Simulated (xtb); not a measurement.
# C2H6FSi (SMILES C[Si](C)F): GFN2-xTB

We compute a structure relaxation of C2H6FSi. 

The calculation is run with xtb 6.7.1.

2 further runs of the same task are left out: 1 that didn't finish, 1 set aside as unsound or not needed.

## 1. The molecule

C2H6FSi has 10 atoms, charge 0, and is taken as a doublet. As SMILES, `C[Si](C)F`. The shape is that of a GFN2-xTB optimisation. The run starts from this shape.

Bond lengths: C1–Si2 1.897 Å, Si2–C3 1.897 Å, Si2–F4 1.641 Å, C1–H5 1.086 Å, C1–H6 1.089 Å, C1–H7 1.085 Å, C3–H8 1.085 Å, C3–H9 1.089 Å, C3–H10 1.086 Å. Some angles: C1–Si2–C3 115.2°, C1–Si2–F4 104.6°, C3–Si2–F4 104.6°, Si2–C1–H5 111.4°, Si2–C1–H6 109.9°, Si2–C1–H7 111.6°, Si2–C3–H8 111.6°, Si2–C3–H9 110.0°, Si2–C3–H10 111.4°, H5–C1–H6 107.7°.

## 2. A geometry optimisation at GFN2-xTB

.CHRG

```
0
```

.UHF

```
1
```

start.xyz

```xyz
10

C     -0.765060     1.249570    -0.682580
Si     0.109630    -0.432560    -0.753620
C      1.019430    -0.937360     0.833100
F     -1.105630    -1.525750    -0.898510
H     -1.303400     1.456220    -1.602360
H     -1.487370     1.258360     0.132760
H     -0.061730     2.059090    -0.517480
H      1.823000    -0.248000     1.070090
H      0.325180    -0.947490     1.672440
H      1.445940    -1.932080     0.746160
```

Run with:

```console
$ xtb start.xyz --gfn2 --opt vtight --parallel 1 | tee start.out
```

Log:

```text
* xtb version 6.7.1
[...]
          :  # basis functions                  28          :
[...]
          :  # electrons                        25          :
[...]
          :  Hamiltonian                  GFN2-xTB          :
[...]
          :  net charge                          0          :
          :  unpaired electrons                  1          :
[...]
   *** convergence criteria satisfied after 11 iterations ***
[...]
   *** GEOMETRY OPTIMIZATION CONVERGED AFTER 4 ITERATIONS ***
[...]
   *** convergence criteria satisfied after 3 iterations ***
[...]
         ::                     SUMMARY                     ::
         :::::::::::::::::::::::::::::::::::::::::::::::::::::
         :: total energy             -13.788054123927 Eh    ::
         :: gradient norm              0.000057878682 Eh/a0 ::
         :: HOMO-LUMO gap              3.771695608596 eV    ::
         ::.................................................::
         :: SCC energy               -13.925120706703 Eh    ::
         :: -> isotropic ES            0.024315309670 Eh    ::
         :: -> anisotropic ES          0.001009617491 Eh    ::
         :: -> anisotropic XC          0.004067458192 Eh    ::
         :: -> dispersion             -0.004743269268 Eh    ::
         :: repulsion energy           0.137066582777 Eh    ::
         :: add. restraining           0.000000000000 Eh    ::
         :: total charge               0.000000000000 e     ::
         :::::::::::::::::::::::::::::::::::::::::::::::::::::
[...]
        13        1.0000           -0.2938335              -7.9956 (HOMO)
        14                         -0.1552262              -4.2239 (LUMO)
[...]
     #   Z          covCN         q      C6AA      α(0)
     1   6 C        3.650    -0.188    24.550     7.118
     2  14 Si       2.454     0.468   177.261    29.105
     3   6 C        3.650    -0.188    24.550     7.118
     4   9 F        0.704    -0.288    12.200     4.124
     5   1 H        0.925     0.035     2.512     2.479
     6   1 H        0.925     0.036     2.503     2.474
     7   1 H        0.925     0.026     2.642     2.542
     8   1 H        0.925     0.026     2.642     2.542
     9   1 H        0.925     0.036     2.504     2.475
    10   1 H        0.925     0.035     2.511     2.478
[...]
     #   Z sym  total        # sym  WBO       # sym  WBO       # sym  WBO
 ---------------------------------------------------------------------------
     1   6 C    3.981 --     7 H    0.996     5 H    0.990     6 H    0.982
                             2 Si   0.901
     2  14 Si   2.926 --     4 F    1.080     1 C    0.901     3 C    0.901
     3   6 C    3.981 --     8 H    0.996    10 H    0.990     9 H    0.982
                             2 Si   0.901
     4   9 F    1.169 --     2 Si   1.080
     5   1 H    0.999 --     1 C    0.990
     6   1 H    0.999 --     1 C    0.982
     7   1 H    0.999 --     1 C    0.996
     8   1 H    0.999 --     3 C    0.996
     9   1 H    0.999 --     3 C    0.982
    10   1 H    0.999 --     3 C    0.990
 ---------------------------------------------------------------------------
[...]
molecular dipole:
                 x           y           z       tot (Debye)
 q only:        0.627       0.415      -0.139
   full:        0.439       0.601       0.350       2.089
molecular quadrupole (traceless):
[...]
          | TOTAL ENERGY              -13.788054123927 Eh   |
          | GRADIENT NORM               0.000057878682 Eh/α |
          | HOMO-LUMO GAP               3.771695608596 eV   |
           -------------------------------------------------
[...]
```

Standard error:

```text
normal termination of xtb
```

It also wrote xtbopt.xyz:

```text
10
 energy: -13.788054123927 gnorm: 0.000057878682 xtb: 6.7.1
C           -0.76547150964461        1.25039336749553       -0.68312019695092
Si           0.10983281076387       -0.43265465628468       -0.75354519699463
C            1.02010977217375       -0.93819689035607        0.83378708810451
F           -1.10608568665599       -1.52409338931846       -0.89706049265095
H           -1.30383878626538        1.45583997575006       -1.60318780005482
H           -1.48781708411330        1.25902573603773        0.13207918643863
H           -0.06246528522831        2.06024005612753       -0.51854866839620
H            1.82287529265512       -0.24823687665426        1.07183199079678
H            0.32515212432565       -0.95016662859564        1.67241982892672
H            1.44769835198920       -1.93215069420174        0.74534426078088
```

Run time: 0.097 s. Hardware: 1 thread of Intel Xeon at 2.70GHz, shared host.

The path in brief:

```csv
step,energy from the first frame kept (eV)
0,0.0000
1,0.0000
2,0.0000
3,0.0000
```

After the run. Bond lengths: C1–Si2 1.898 Å, Si2–C3 1.898 Å, Si2–F4 1.640 Å, C1–H5 1.086 Å, C1–H6 1.089 Å, C1–H7 1.085 Å, C3–H8 1.085 Å, C3–H9 1.089 Å, C3–H10 1.086 Å. Some angles: C1–Si2–C3 115.2°, C1–Si2–F4 104.6°, C3–Si2–F4 104.6°, Si2–C1–H5 111.4°, Si2–C1–H6 109.9°, Si2–C1–H7 111.6°, Si2–C3–H8 111.6°, Si2–C3–H9 109.9°, Si2–C3–H10 111.4°, H5–C1–H6 107.7°.

## 3. Summary of results

Level: GFN2-xTB.

| quantity | value |
| --- | --- |
| total energy at the end | -13.78805 Eh |
| dipole moment | 2.09 D |
| HOMO energy (partly filled) | -8.00 eV |
| LUMO energy | -4.22 eV |
| dispersion energy | -12.45 kJ/mol |
| mean polarisability (D4 model) | 62.5 bohr³ |

**Reading.** At the final geometry: Bond lengths: C1–Si2 1.898 Å, Si2–C3 1.898 Å, Si2–F4 1.640 Å, C1–H5 1.086 Å, C1–H6 1.089 Å, C1–H7 1.085 Å, C3–H8 1.085 Å, C3–H9 1.089 Å, C3–H10 1.086 Å. Some angles: C1–Si2–C3 115.2°, C1–Si2–F4 104.6°, C3–Si2–F4 104.6°, Si2–C1–H5 111.4°, Si2–C1–H6 109.9°, Si2–C1–H7 111.6°, Si2–C3–H8 111.6°, Si2–C3–H9 109.9°, Si2–C3–H10 111.4°, H5–C1–H6 107.7°. The optimisation took 4 steps and changed the energy by -0.000 eV. Mulliken charges run from -0.29 on F4 to +0.47 on Si2.
